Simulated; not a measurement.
# ZnSeO3: the cost of one run

Computed with an electronic-structure code (DFT PBE, scalar-relativistic, plane waves, PAW, unless a step's input says otherwise).

### 1 Starting point

Symmetry: P4mm, No. 99, tetragonal system. Conventional cell: a = 3.766 Å, b = 3.766 Å, c = 4.628 Å, α = 90.00°, β = 90.00°, γ = 90.00°. Around Zn (site symmetry 4mm) lie 5 O at 1.66 to 1.96 Å. Around Se (site symmetry 4mm) lie 4 O at 2.37 Å. Around O (site symmetry 2mm) lie 2 Zn at 1.96 Å. O (site symmetry 4mm) has 1 Zn at 1.66 Å in its first shell of neighbours.

As a file:

```
Zn Se O
1.0
     3.76557    0.00000    0.00000
     0.00000    3.76557    0.00000
     0.00000    0.00000    4.62792
Zn Se O
1 1 3
Direct
  0.00000 0.00000 0.00000
  0.50000 0.50000 0.57080
  0.50000 0.00000 0.88060
  0.00000 0.50000 0.88060
  0.00000 0.00000 0.35800
```

A structure generator made this guess: species swapped into a database cell of VPbO3 (P4mm, No. 99), with Zn on the V sites and Se on the Pb sites. The dimensions are guesses.

### 2 The guess as it stands, on a coarse mesh

Contents of input.yaml:

```yaml
crystal:
  lattice:
    - [3.76556718, 0.0, 0.0]
    - [0.0, 3.76556718, 0.0]
    - [0.0, 0.0, 4.62792025]
  atoms:
    - { symbol: Zn, position: [0.0, 0.0, 0.0] }
    - { symbol: Se, position: [0.5, 0.5, 0.57080001] }
    - { symbol: O, position: [0.5, 0.0, 0.88059998] }
    - { symbol: O, position: [0.0, 0.5, 0.88059998] }
    - { symbol: O, position: [0.0, 0.0, 0.35800001] }
basis:
  ecutwfc: 420
kpoints:
  mp_grid: { grid: [4, 4, 4] }
hamiltonian:
  xc: pbe
scf:
  occupations: { method: gaussian, width: 0.1 }
  lower_state_search: "off"
output:
  forces: true
  stress: true
  eigenvalues: true
```

The run is started by

```
dft run input.yaml --threads 1 --pin off --max-ram 2560MiB --backend cpu --events-out ev --progress --plain --runs-dir out
```

Q: Estimate wall time and peak memory on 1 thread of Intel Xeon at 2.50GHz (Skylake/Cascade Lake), shared host.

About 7.3 s, with a peak of 0.34 GiB.
